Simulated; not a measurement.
# LuSiN2: a trial structure relaxed, part 2 of 3

Where does this trial cell of LuSiN2 go when cell and atoms are let free?

DFT PBE, scalar-relativistic, plane waves, PAW. Earlier steps stand in the parts before.

### 3 Coarse relaxation

input.yaml

```yaml
crystal:
  lattice:
    - [2.12775447, -2.3109223, 0.0]
    - [2.12775447, 2.3109223, 0.0]
    - [0.0, 0.0, 6.17509126]
  atoms:
    - { symbol: Lu, position: [0.0, 0.0, 0.0] }
    - { symbol: Si, position: [0.5, 0.5, 0.0] }
    - { symbol: "N", position: [0.0, 0.5, 0.5] }
    - { symbol: "N", position: [0.5, 0.0, 0.5] }
basis:
  ecutwfc: 420
kpoints:
  mp_grid: { grid: [6, 6, 4] }
hamiltonian:
  xc: pbe
scf:
  occupations: { method: gaussian, width: 0.1 }
  lower_state_search: "off"
output:
  forces: true
  stress: true
  eigenvalues: true
relax:
  adjacent_minimum: "off"
  f_tol: 0.04
  max_steps: 70
  cell: { stress_tol: 0.4 }
```

Command:

```
> dft run input.yaml --threads 1 --pin off --max-ram 2560MiB --backend cpu --events-out ev --progress --plain --runs-dir out
```

Log:

```text
Warning: RAYON_NUM_THREADS=1 ignored (pool sized by the plan → 1); use --threads N
Engine: dft, x86_64-unknown-linux-gnu
Pseudopotentials: kind: paw
Pseudopotential: Lu, paw, valence charge 25, recommended cutoff 420 eV (normal), Lu.paw
Pseudopotential: Si, paw, valence charge 4, recommended cutoff 420 eV (normal), Si.paw
Pseudopotential: N, paw, valence charge 5, recommended cutoff 420 eV (normal), N.paw
Functional definition: PBE
  parameter kappa = 0.804
  parameter beta = 0.06672455060314922
  exchange = pbe_x(kappa = kappa, mu = beta*pi^2/3)
  correlation = pbe_c(beta = beta)
Crystal: 4 atoms, lattice volume = 60.727 Å³
Basis set: ecut = 420 eV, 1197 PW (Γ), exchange–correlation on 48×48×90 points (8 copies of the dense FFT grid, shifted against one another)
Bands: 24, of which v1, the nominal top of the filled ones, is band 20 counted from 1 (19 counted from 0)
Symmetry: 8 space group operations
Space group: Cmmm (ITA 65), of the structure as read, at distance tolerance 3.9e-5 Å
k-points: 39 of 144
Non-local potential: Lu, projectors of the file, l = 0: 3, l = 1: 2, l = 2: 2, l = 3: 3
Non-local potential: Si, projectors of the file, l = 0: 2, l = 1: 2, l = 2: 2
Non-local potential: N, projectors of the file, l = 0: 2, l = 1: 2, l = 2: 1
PAW form: soft (Blöchl's): semilocal exchange-correlation on the pseudo side does not see the compensation charge
PAW one-centre angular grid: Lu, 590 points (default); XC on 64 Gauss nodes
PAW one-centre angular grid: Si, 110 points (default); XC on 64 Gauss nodes
PAW one-centre angular grid: N, 110 points (default); XC on 64 Gauss nodes
Initial density: superposition of atomic densities (neutral atoms: chi_scale 0, normalization atom), corrected by the library's trained network
Initial wavefunctions: pseudopotential atomic-orbital guess
Functional: x = pbe(κ = 0.804, μ = 0.2195149727645171), c = pbe(β = 0.06672455060314922)
SCF iter   1: F=—  HF=-16122.233913 eV  |F-HF|=—  |Δ(HF+E_count)|=         —  Δρ=2.04e-2  dr2=4.32e-1  ethr=1.77e-3  ⟨swp⟩=6.6  Hψ=5213  notcnv=0
preconditioner: auto → none  [insulator: Δε(μ)=0.121 eV  Ē_g=10.032 eV  σ=0.100 eV  W_gap=0.59  n_scr=16 (ndim 8)  ℏωp=29.0 eV  f_vac=0.005  D(μ)=2.36/eV (n_scr^D=16)  ε∞_Penn≈9.3]
SCF iter   2: F=—  HF=-16122.196360 eV  |F-HF|=—  |Δ(HF+E_count)|=   3.76e-2  Δρ=6.03e-3  dr2=3.87e-2  ethr=1.11e-3  ⟨swp⟩=2.7  Hψ=1416  notcnv=0  defer=7
SCF iter   3: F=—  HF=-16122.190883 eV  |F-HF|=—  |Δ(HF+E_count)|=   5.48e-3  Δρ=3.45e-3  dr2=3.22e-3  ethr=9.93e-5  ⟨swp⟩=2.1  Hψ=1690  notcnv=0  defer=7
SCF iter   4: F=—  HF=-16122.191932 eV  |F-HF|=—  |Δ(HF+E_count)|=   1.05e-3  Δρ=1.83e-3  dr2=1.78e-3  ethr=8.26e-6  ⟨swp⟩=2.2  Hψ=2070  notcnv=0  defer=6
SCF iter   5: F=—  HF=-16122.190997 eV  |F-HF|=—  |Δ(HF+E_count)|=   9.36e-4  Δρ=3.60e-4  dr2=4.95e-5  ethr=4.57e-6  ⟨swp⟩=2.5  Hψ=1703  notcnv=0  defer=6
SCF iter   6: F=—  HF=-16122.190993 eV  |F-HF|=—  |Δ(HF+E_count)|=   3.65e-6  Δρ=1.18e-4  dr2=6.25e-6  ethr=1.27e-7  ⟨swp⟩=2.0  Hψ=1635  notcnv=0  defer=6
SCF iter   7: F=—  HF=-16122.190996 eV  |F-HF|=—  |Δ(HF+E_count)|=   2.71e-6  Δρ=3.16e-5  dr2=3.88e-7  ethr=1.60e-8  ⟨swp⟩=2.1  Hψ=1491  notcnv=0  defer=6
SCF iter   8: F=-16122.190996 eV  HF=-16122.190996 eV  |F-HF|=8.07e-9  |Δ(HF+E_count)|=   3.14e-7  Δρ=5.93e-6  dr2=1.01e-8  ethr=2.56e-10  ⟨swp⟩=9.3  Hψ=6068  notcnv=0
SCF 1 converged in 8 iterations: F = -16122.190996 eV  dr2 = 1.01e-8
relax step   1: F+E_penalty+E_count = -16122.19099597 eV  Δ(F+E_penalty+E_count) = +0.000e0 eV  max|allowed force component| = 4.733e-30 eV/Å  Δτ_max = 0.0000 Å  P = +29.293 GPa  Ω = 60.727 Å³  (8 SCF iters, dr2 threshold 1.00e-7 eV, accepted)
Crystal: 4 atoms, lattice volume = 63.965 Å³
Basis set: ecut = 420 eV, 1261 PW (Γ), exchange–correlation on 48×48×90 points (8 copies of the dense FFT grid, shifted against one another)
Initial density: handed on by an earlier stage of this run
Initial wavefunctions: those handed on with the density
SCF iter   1: F=—  HF=-16124.417833 eV  |F-HF|=—  |Δ(HF+E_count)|=         —  Δρ=6.66e-2  dr2=1.18e1  ethr=3.10e-3  ⟨swp⟩=10.7  Hψ=6685  notcnv=0
preconditioner: auto → Kerker (q_TF=auto, 2.512 Å⁻¹)  [metal: Δε(μ)=0.025 eV  Ē_g=9.567 eV  σ=0.100 eV  W_gap=0.14  n_scr=16 (ndim 8)  ℏωp=28.2 eV  f_vac=0.000  D(μ)=4.10/eV (n_scr^D=42)]
SCF iter   2: F=—  HF=-16124.019227 eV  |F-HF|=—  |Δ(HF+E_count)|=   3.99e-1  Δρ=2.82e-2  dr2=2.43e0  ethr=3.10e-3  ⟨swp⟩=2.6  Hψ=1619  notcnv=0  defer=6
SCF iter   3: F=—  HF=-16123.883559 eV  |F-HF|=—  |Δ(HF+E_count)|=   1.36e-1  Δρ=1.33e-2  dr2=5.46e-1  ethr=3.10e-3  ⟨swp⟩=1.5  Hψ=985  notcnv=0  defer=6
SCF iter   4: F=—  HF=-16123.865309 eV  |F-HF|=—  |Δ(HF+E_count)|=   1.82e-2  Δρ=6.76e-3  dr2=1.45e-2  ethr=1.40e-3  ⟨swp⟩=3.0  Hψ=2106  notcnv=0  defer=7
SCF iter   5: F=—  HF=-16123.849682 eV  |F-HF|=—  |Δ(HF+E_count)|=   1.56e-2  Δρ=5.31e-3  dr2=1.38e-2  ethr=3.72e-5  ⟨swp⟩=4.0  Hψ=2727  notcnv=0  defer=11
SCF iter   6: F=—  HF=-16123.847328 eV  |F-HF|=—  |Δ(HF+E_count)|=   2.35e-3  Δρ=2.13e-3  dr2=1.34e-2  ethr=3.53e-5  ⟨swp⟩=3.0  Hψ=2454  notcnv=0  defer=7
SCF iter   7: F=—  HF=-16123.846534 eV  |F-HF|=—  |Δ(HF+E_count)|=   7.94e-4  Δρ=1.07e-3  dr2=3.20e-3  ethr=3.45e-5  ⟨swp⟩=1.3  Hψ=998  notcnv=0  defer=7
SCF iter   8: F=—  HF=-16123.846318 eV  |F-HF|=—  |Δ(HF+E_count)|=   2.16e-4  Δρ=3.64e-4  dr2=1.86e-4  ethr=8.19e-6  ⟨swp⟩=2.0  Hψ=1555  notcnv=0  defer=7
SCF iter   9: F=—  HF=-16123.846332 eV  |F-HF|=—  |Δ(HF+E_count)|=   1.45e-5  Δρ=1.84e-4  dr2=1.12e-5  ethr=4.77e-7  ⟨swp⟩=2.8  Hψ=1781  notcnv=0  defer=7
SCF iter  10: F=—  HF=-16123.846326 eV  |F-HF|=—  |Δ(HF+E_count)|=   6.47e-6  Δρ=8.91e-5  dr2=3.64e-6  ethr=2.88e-8  ⟨swp⟩=3.6  Hψ=2547  notcnv=0  defer=7
SCF iter  11: F=—  HF=-16123.846326 eV  |F-HF|=—  |Δ(HF+E_count)|=   3.77e-7  Δρ=2.60e-5  dr2=3.58e-7  ethr=1.03e-9  ⟨swp⟩=10.8  Hψ=8056  notcnv=0
SCF iter  12: F=-16123.846326 eV  HF=-16123.846326 eV  |F-HF|=6.05e-9  |Δ(HF+E_count)|=   8.58e-8  Δρ=5.58e-6  dr2=1.80e-8  ethr=9.18e-10  ⟨swp⟩=8.4  Hψ=5717  notcnv=0
SCF 2 converged in 12 iterations: F = -16123.846326 eV  dr2 = 1.80e-8
relax step   2: F+E_penalty+E_count = -16123.84632554 eV  Δ(F+E_penalty+E_count) = -1.655e0 eV  max|allowed force component| = 3.155e-30 eV/Å  Δτ_max = 0.0000 Å  P = +16.463 GPa  Ω = 63.965 Å³  energy of the carried Pulay correction = -6.360e-3 eV  (12 SCF iters, dr2 threshold 4.00e-7 eV, accepted)
Crystal: 4 atoms, lattice volume = 65.128 Å³
Basis set: ecut = 420 eV, 1281 PW (Γ), exchange–correlation on 48×48×90 points (8 copies of the dense FFT grid, shifted against one another)
SCF iter   1: F=—  HF=-16125.586383 eV  |F-HF|=—  |Δ(HF+E_count)|=         —  Δρ=3.96e-2  dr2=3.77e0  ethr=3.10e-3  ⟨swp⟩=10.8  Hψ=6829  notcnv=0
preconditioner: auto → Kerker (q_TF=auto, 2.505 Å⁻¹)  [metal: Δε(μ)=0.031 eV  Ē_g=9.646 eV  σ=0.100 eV  W_gap=0.18  n_scr=16 (ndim 8)  ℏωp=28.0 eV  f_vac=0.000  D(μ)=3.73/eV (n_scr^D=36)]
SCF iter   2: F=—  HF=-16125.442160 eV  |F-HF|=—  |Δ(HF+E_count)|=   1.44e-1  Δρ=2.11e-2  dr2=1.20e0  ethr=3.10e-3  ⟨swp⟩=2.4  Hψ=1661  notcnv=0  defer=10
SCF iter   3: F=—  HF=-16125.385933 eV  |F-HF|=—  |Δ(HF+E_count)|=   5.62e-2  Δρ=7.88e-3  dr2=1.30e-1  ethr=3.08e-3  ⟨swp⟩=3.1  Hψ=1732  notcnv=0  defer=12
SCF iter   4: F=—  HF=-16125.347575 eV  |F-HF|=—  |Δ(HF+E_count)|=   3.84e-2  Δρ=5.59e-3  dr2=7.57e-2  ethr=3.33e-4  ⟨swp⟩=2.9  Hψ=2034  notcnv=0  defer=10
SCF iter   5: F=—  HF=-16125.345662 eV  |F-HF|=—  |Δ(HF+E_count)|=   1.91e-3  Δρ=5.00e-3  dr2=3.85e-2  ethr=1.94e-4  ⟨swp⟩=3.1  Hψ=2011  notcnv=0  defer=10
SCF iter   6: F=—  HF=-16125.341012 eV  |F-HF|=—  |Δ(HF+E_count)|=   4.65e-3  Δρ=1.79e-3  dr2=5.19e-3  ethr=9.87e-5  ⟨swp⟩=2.2  Hψ=1846  notcnv=0  defer=10
SCF iter   7: F=—  HF=-16125.341015 eV  |F-HF|=—  |Δ(HF+E_count)|=   3.77e-6  Δρ=8.03e-4  dr2=8.04e-4  ethr=1.33e-5  ⟨swp⟩=3.0  Hψ=1845  notcnv=0  defer=10
SCF iter   8: F=—  HF=-16125.340991 eV  |F-HF|=—  |Δ(HF+E_count)|=   2.40e-5  Δρ=2.34e-4  dr2=2.08e-5  ethr=2.06e-6  ⟨swp⟩=2.3  Hψ=1384  notcnv=0  defer=10
SCF iter   9: F=—  HF=-16125.341024 eV  |F-HF|=—  |Δ(HF+E_count)|=   3.23e-5  Δρ=1.13e-4  dr2=1.49e-5  ethr=5.33e-8  ⟨swp⟩=3.4  Hψ=2440  notcnv=0  defer=10
SCF iter  10: F=—  HF=-16125.341024 eV  |F-HF|=—  |Δ(HF+E_count)|=   1.29e-7  Δρ=6.09e-5  dr2=1.76e-6  ethr=3.83e-8  ⟨swp⟩=1.8  Hψ=1331  notcnv=0  defer=10
SCF iter  11: F=-16125.341023 eV  HF=-16125.341023 eV  |F-HF|=1.21e-8  |Δ(HF+E_count)|=   2.40e-7  Δρ=7.60e-6  dr2=2.83e-8  ethr=1.03e-9  ⟨swp⟩=12.6  Hψ=7120  notcnv=0
SCF 3 converged in 11 iterations: F = -16125.341023 eV  dr2 = 2.83e-8
relax step   3: F+E_penalty+E_count = -16125.34102346 eV  Δ(F+E_penalty+E_count) = -1.495e0 eV  max|allowed force component| = 9.072e-30 eV/Å  Δτ_max = 0.0000 Å  P = +7.232 GPa  Ω = 65.128 Å³  energy of the carried Pulay correction = -8.450e-3 eV  (11 SCF iters, dr2 threshold 4.00e-7 eV, accepted)
[... from here on, the SCF cycles and remarks between the steps are left out ...]
relax step   4: F+E_penalty+E_count = -16126.47205160 eV  Δ(F+E_penalty+E_count) = -1.131e0 eV  max|allowed force component| = 2.367e-30 eV/Å  Δτ_max = 0.0000 Å  P = +2.379 GPa  Ω = 64.496 Å³  energy of the carried Pulay correction = -7.108e-3 eV  (9 SCF iters, dr2 threshold 4.00e-7 eV, accepted)
relax step   5: F+E_penalty+E_count = -16127.53672106 eV  Δ(F+E_penalty+E_count) = -1.065e0 eV  max|allowed force component| = 1.233e-30 eV/Å  Δτ_max = 0.0000 Å  P = -1.342 GPa  Ω = 62.918 Å³  energy of the carried Pulay correction = -3.910e-3 eV  (9 SCF iters, dr2 threshold 4.00e-7 eV, accepted)
relax step   6: F+E_penalty+E_count = -16128.57451965 eV  Δ(F+E_penalty+E_count) = -1.038e0 eV  max|allowed force component| = 8.875e-31 eV/Å  Δτ_max = 0.0000 Å  P = -3.929 GPa  Ω = 60.685 Å³  energy of the carried Pulay correction = +6.915e-4 eV  (9 SCF iters, dr2 threshold 4.00e-7 eV, accepted)
relax step   7: F+E_penalty+E_count = -16129.59009850 eV  Δ(F+E_penalty+E_count) = -1.016e0 eV  max|allowed force component| = 8.875e-31 eV/Å  Δτ_max = 0.0000 Å  P = -5.218 GPa  Ω = 58.011 Å³  energy of the carried Pulay correction = +6.396e-3 eV  (9 SCF iters, dr2 threshold 4.00e-7 eV, accepted)
relax step   8: F+E_penalty+E_count = -16130.59215860 eV  Δ(F+E_penalty+E_count) = -1.002e0 eV  max|allowed force component| = 9.466e-30 eV/Å  Δτ_max = 0.0000 Å  P = -4.782 GPa  Ω = 54.951 Å³  energy of the carried Pulay correction = +1.322e-2 eV  (8 SCF iters, dr2 threshold 4.00e-7 eV, accepted)
relax step   9: F+E_penalty+E_count = -16131.68439985 eV  Δ(F+E_penalty+E_count) = -1.092e0 eV  max|allowed force component| = 2.367e-30 eV/Å  Δτ_max = 0.0000 Å  P = -3.682 GPa  Ω = 51.784 Å³  energy of the carried Pulay correction = +2.067e-2 eV  (9 SCF iters, dr2 threshold 4.00e-7 eV, accepted)
relax step  10: F+E_penalty+E_count = -16132.87526266 eV  Δ(F+E_penalty+E_count) = -1.191e0 eV  max|allowed force component| = 9.571e-30 eV/Å  Δτ_max = 0.0000 Å  P = -1.958 GPa  Ω = 48.568 Å³  energy of the carried Pulay correction = +2.866e-2 eV  (9 SCF iters, dr2 threshold 4.00e-7 eV, accepted)
relax step  11: F+E_penalty+E_count = -16134.04576148 eV  Δ(F+E_penalty+E_count) = -1.170e0 eV  max|allowed force component| = 2.367e-30 eV/Å  Δτ_max = 0.0000 Å  P = +1.340 GPa  Ω = 45.278 Å³  energy of the carried Pulay correction = +3.734e-2 eV  (9 SCF iters, dr2 threshold 4.00e-7 eV, accepted)
relax step  12: F+E_penalty+E_count = -16134.94661115 eV  Δ(F+E_penalty+E_count) = -9.008e-1 eV  max|allowed force component| = 1.335e-29 eV/Å  Δτ_max = 0.0000 Å  P = +7.821 GPa  Ω = 42.055 Å³  energy of the carried Pulay correction = +4.635e-2 eV  (9 SCF iters, dr2 threshold 4.00e-7 eV, accepted)
relax step  13: F+E_penalty+E_count = -16134.93181063 eV  Δ(F+E_penalty+E_count) = +1.480e-2 eV  max|allowed force component| = 4.733e-30 eV/Å  Δτ_max = 0.0000 Å  P = +18.857 GPa  Ω = 39.495 Å³  energy of the carried Pulay correction = +5.404e-2 eV  (9 SCF iters, dr2 threshold 4.00e-7 eV, rejected (line search))
relax step  14: F+E_penalty+E_count = -16135.16692193 eV  Δ(F+E_penalty+E_count) = -2.203e-1 eV  max|allowed force component| = 1.894e-29 eV/Å  Δτ_max = 0.0000 Å  P = +5.209 GPa  Ω = 42.112 Å³  energy of the carried Pulay correction = +4.625e-2 eV  (11 SCF iters, accepted)
relax step  15: F+E_penalty+E_count = -16135.21019417 eV  Δ(F+E_penalty+E_count) = -4.327e-2 eV  max|allowed force component| = 4.733e-30 eV/Å  Δτ_max = 0.0000 Å  P = -0.820 GPa  Ω = 43.093 Å³  energy of the carried Pulay correction = +4.353e-2 eV  (7 SCF iters, dr2 threshold 4.00e-7 eV, accepted)
relax step  16: F+E_penalty+E_count = -16135.21244731 eV  Δ(F+E_penalty+E_count) = -2.253e-3 eV  max|allowed force component| = 1.775e-30 eV/Å  Δτ_max = 0.0000 Å  P = -0.040 GPa  Ω = 42.955 Å³  energy of the carried Pulay correction = +4.394e-2 eV  (6 SCF iters, dr2 threshold 4.00e-7 eV, accepted)
relax step  17: F+E_penalty+E_count = -16135.53687182 eV  Δ(F+E_penalty+E_count) = -3.244e-1 eV  max|allowed force component| = 3.205e-30 eV/Å  Δτ_max = 0.0000 Å  P = +6.060 GPa  Ω = 42.955 Å³  stress off target by 1.17e1 GPa  SCF on the basis re-selected at this cell (its energy is not comparable with the rows above)  (8 SCF iters)
relax step  18: F+E_penalty+E_count = -16135.57725197 eV  Δ(F+E_penalty+E_count) = -4.038e-2 eV  max|allowed force component| = 2.367e-30 eV/Å  Δτ_max = 0.0000 Å  P = +0.459 GPa  Ω = 44.315 Å³  energy of the carried Pulay correction = -3.695e-3 eV  (7 SCF iters, dr2 threshold 4.00e-7 eV, accepted)
relax step  19: F+E_penalty+E_count = -16135.57750672 eV  Δ(F+E_penalty+E_count) = -2.547e-4 eV  max|allowed force component| = 8.677e-30 eV/Å  Δτ_max = 0.0000 Å  P = +0.000 GPa  Ω = 44.437 Å³  energy of the carried Pulay correction = -4.033e-3 eV  (6 SCF iters, dr2 threshold 4.00e-7 eV, accepted)
iter 1 solved again at ethr=1.31e-7 eV; its pass at ethr=3.10e-3 eV (dr2=5.11e-5 eV) is discarded
SCF iter   1: F=—  HF=-16135.582349 eV  |F-HF|=—  |Δ(HF+E_count)|=         —  Δρ=2.19e-4  dr2=3.02e-6  ethr=1.31e-7  ⟨swp⟩=4.6  Hψ=8810  notcnv=0
preconditioner: auto → Kerker (q_TF=auto, 2.670 Å⁻¹)  [metal: Δε(μ)=0.064 eV  Ē_g=11.994 eV  σ=0.100 eV  W_gap=0.33  n_scr=10 (ndim 8)  ℏωp=33.9 eV  f_vac=0.000  D(μ)=1.40/eV (n_scr^D=10)]
SCF iter   2: F=—  HF=-16135.582347 eV  |F-HF|=—  |Δ(HF+E_count)|=   1.91e-6  Δρ=1.15e-4  dr2=8.36e-7  ethr=7.74e-9  ⟨swp⟩=2.3  Hψ=1845  notcnv=0
SCF iter   3: F=—  HF=-16135.582351 eV  |F-HF|=—  |Δ(HF+E_count)|=   4.00e-6  Δρ=4.66e-5  dr2=9.52e-8  ethr=2.14e-9  ⟨swp⟩=2.4  Hψ=1888  notcnv=0
SCF iter   4: F=—  HF=-16135.582352 eV  |F-HF|=—  |Δ(HF+E_count)|=   7.32e-7  Δρ=1.01e-5  dr2=1.91e-8  ethr=2.44e-10  ⟨swp⟩=3.4  Hψ=2319  notcnv=0
iter 5 did not close the SCF: its close was put off for the readings that it lacked (scf_convergence_deferred on its scf_iter line)
SCF iter   5: F=-16135.582352 eV  HF=-16135.582352 eV  |F-HF|=5.58e-10  |Δ(HF+E_count)|=   1.75e-8  Δρ=1.39e-6  dr2=4.92e-10  ethr=4.89e-11  ⟨swp⟩=2.2  Hψ=1738  notcnv=0
SCF iter   6: F=-16135.582352 eV  HF=-16135.582352 eV  |F-HF|=7.28e-12  |Δ(HF+E_count)|=  2.04e-10  Δρ=4.56e-7  dr2=4.20e-11  ethr=1.26e-12  ⟨swp⟩=4.6  Hψ=5644  notcnv=0
SCF 20 converged in 6 iterations: F = -16135.582352 eV  dr2 = 4.20e-11
relax step  20: F+E_penalty+E_count = -16135.58235196 eV  Δ(F+E_penalty+E_count) = -4.845e-3 eV  max|allowed force component| = 9.466e-30 eV/Å  Δτ_max = 0.0000 Å  P = +0.154 GPa  Ω = 44.437 Å³  stress off target by 2.32e-1 GPa  SCF on the basis re-selected at this cell (its energy is not comparable with the rows above)  (6 SCF iters)
basis re-selected at this cell: Δ(F+E_penalty+E_count) = -4.845e-3 eV, ΔP = +0.154 GPa vs the last step (what re-selecting the basis moved, of the pressure what is left beyond the Pulay correction that the steps carried, after the strain that the cell walked since its last selection, with what the two solves' SCF thresholds leave and, on support functions, any second-order correction that the steps lacked; it is no measure of the basis error at this ecutwfc). This SCF's stress stands 2.32e-1 GPa from its target on what of the cell is left free (relax.cell.stress_tol is 4.00e-1 GPa) and its largest allowed force component is 9.47e-30 eV/Å (relax.f_tol is 4.00e-2 eV/Å): within both
SCF converged after 6 iterations
Free energy (F): -16135.582352 eV
Harris-Foulkes:  -16135.582352 eV  (|F-HF|=7.28e-12)
Internal energy: -16135.575350 eV  (E = F + TS)
E sigma→0 (E₀):  -16135.578851 eV
Entropy (-TS):   -0.007002 eV (-1.750 meV/atom)
Fermi energy:    15.313358 eV
--- Per-component energies (eV) ---
  E_band       = 180.819813
  E_kinetic    = 720.756559
  E_local      = -7188.058504  (includes V_loc(G=0)·N_el)
  E_nonlocal   = 690.933557
  E_hartree    = 3052.185677
  E_xc         = -396.588019
  E_vxc        = -462.003878  (∫ρ·V_xc dr)
  E_paw        = -8138.452991  (= ΣΔE_a)
  E_vpaw       = 314.820334  (= ΣTr[D̂ρ^β])
  E_aug_tail   = 0.000226  (compensation charges beyond the density's cutoff)
  E_ewald      = -4876.351857
  E_smearing   = -0.007002  (= −TS)
  E_closure    = -0.000000  (closes the sum)
  Σ components = -16135.582352   (vs F -16135.582352, Δ=0.00e0)
--- Forces (eV/Å), atoms counted from 1 ---
  atom   1  Lu     0.00000000     0.00000000     0.00000000
  atom   2  Si     0.00000000     0.00000000     0.00000000
  atom   3  N      0.00000000     0.00000000     0.00000000
  atom   4  N     -0.00000000     0.00000000     0.00000000
  max |Σ_I F_I| component: 1.26e-29 eV/Å
--- Stress (GPa, compression-positive) ---
        0.232305       0.000000       0.000000
        0.000000       0.161510       0.000000
        0.000000       0.000000       0.067449
  P = ⅓ Tr σ = 0.1538 GPa (1.538 kbar)
--- Band table (eV; the first three rows and the last of 39) ---
  k-point 0: bands = ["-39.5940", "-10.4622", "-10.4619", "-9.7627", "-0.8037", "2.2360", "10.2446", "10.2456", "10.5101", "11.4451", "11.4452", "11.5772", "11.5790", "11.6982", "11.8184", "11.8184", "13.9868", "14.9976", "14.9996", "15.4618", "16.6772", "17.4712", "20.2733", "20.7839"]
  k-point 1: bands = ["-39.5471", "-10.5021", "-10.3615", "-10.3612", "0.1602", "2.7353", "8.5483", "10.4490", "10.4496", "11.4637", "11.5027", "11.5027", "11.6153", "11.6676", "11.7932", "11.7932", "12.8404", "13.9207", "14.3291", "14.3315", "18.0933", "19.0727", "19.0730", "19.5415"]
  k-point 2: bands = ["-39.4996", "-11.1571", "-10.2582", "-10.2579", "1.5470", "3.3773", "6.1068", "10.4425", "10.4428", "10.5217", "11.5896", "11.5953", "11.5953", "11.6393", "11.7334", "11.7334", "11.7991", "14.5779", "14.5806", "15.7651", "16.9009", "16.9012", "17.2134", "18.8799"]
  k-point 38: bands = ["-39.4951", "-11.0655", "-10.3767", "-10.3765", "2.0017", "2.0027", "8.4630", "9.0863", "10.4540", "10.4549", "11.4839", "11.4980", "11.6568", "11.6569", "11.7796", "11.8387", "11.8389", "12.5906", "15.8106", "15.9144", "18.9214", "20.8128", "20.8144", "21.2076"]
--- Relaxed structure (18 steps of the walk, 17 accepted, 2 SCFs on fresh bases) ---
  F+E_penalty+E_count = -16135.58235196 eV   max|allowed force component| = 9.466e-30 eV/Å   (the final SCF, on the basis selected at the relaxed cell)
  cell:  # Å, volume = 44.4374 Å³
    - [2.769649530987497, -2.7701139717702477, 0.0]
    - [2.769649530987497, 2.7701139717702477, 0.0]
    - [0.0, 0.0, 2.895981799525303]
  atoms:
    - { symbol: Lu, position: [7.841789581785129e-36, -3.442605433558845e-35, 0.0] }
    - { symbol: Si, position: [0.49999999999999994, 0.49999999999999994, 0.0] }
    - { symbol: N, position: [0.0, 0.49999999999999994, 0.49999999999999994] }
    - { symbol: N, position: [0.49999999999999994, 0.0, 0.49999999999999994] }
```

Run time: 50 s. Hardware: 1 thread of Intel Xeon 6975P-C (Granite Rapids), shared host; peak memory 0.45 GiB.

Relaxation path:

| step | E - E(step 1) (eV/cell) | largest force component (eV/Å) | pressure (GPa) | volume (Å³) |
| --- | --- | --- | --- | --- |
| 1 | 0.0000 | 0.0000 | 29.29 | 60.73 |
| 2 | -1.6553 | 0.0000 | 16.46 | 63.97 |
| 3 | -3.1500 | 0.0000 | 7.23 | 65.13 |
| 4 | -4.2811 | 0.0000 | 2.38 | 64.50 |
| 5 | -5.3457 | 0.0000 | -1.34 | 62.92 |
| 6 | -6.3835 | 0.0000 | -3.93 | 60.68 |
| 7 | -7.3991 | 0.0000 | -5.22 | 58.01 |
| 8 | -8.4012 | 0.0000 | -4.78 | 54.95 |
| 9 | -9.4934 | 0.0000 | -3.68 | 51.78 |
| 10 | -10.6843 | 0.0000 | -1.96 | 48.57 |
| 11 | -11.8548 | 0.0000 | 1.34 | 45.28 |
| 12 | -12.7556 | 0.0000 | 7.82 | 42.06 |
| 13 | -12.7408 | 0.0000 | 18.86 | 39.50 |
| 14 | -12.9759 | 0.0000 | 5.21 | 42.11 |
| 15 | -13.0192 | 0.0000 | -0.82 | 43.09 |
| 16 | -13.0215 | 0.0000 | -0.04 | 42.96 |
| 17 | -13.3459 | 0.0000 | 6.06 | 42.96 |
| 18 | -13.3863 | 0.0000 | 0.46 | 44.32 |
| 19 | -13.3865 | 0.0000 | 0.00 | 44.44 |
| 20 | -13.3914 | 0.0000 | 0.15 | 44.44 |

Step 1 is the start. Steps 17, 20 each repeat the geometry before them on a plane-wave basis chosen anew, so the energy can jump there without any move. Step 13 was tried and not accepted.

Lengths and angles in the start's conventional setting:

|  | before | after | change |
| --- | --- | --- | --- |
| a (Å) | 4.256 | 5.539 | +30.2 % |
| b (Å) | 4.622 | 5.540 | +19.9 % |
| c (Å) | 6.175 | 2.896 | -53.1 % |
| volume (Å³/atom) | 15.18 | 11.11 | -26.8 % |
| shortest distance (Å) | 2.128 | 2.436 | +14.5 % |
| space group (0.01 Å) | Cmmm | P4/mmm | changed |

The run keeps the 8 symmetry operations of the start, so it could not have lowered the symmetry.

(Continued in part 3 of 3.)
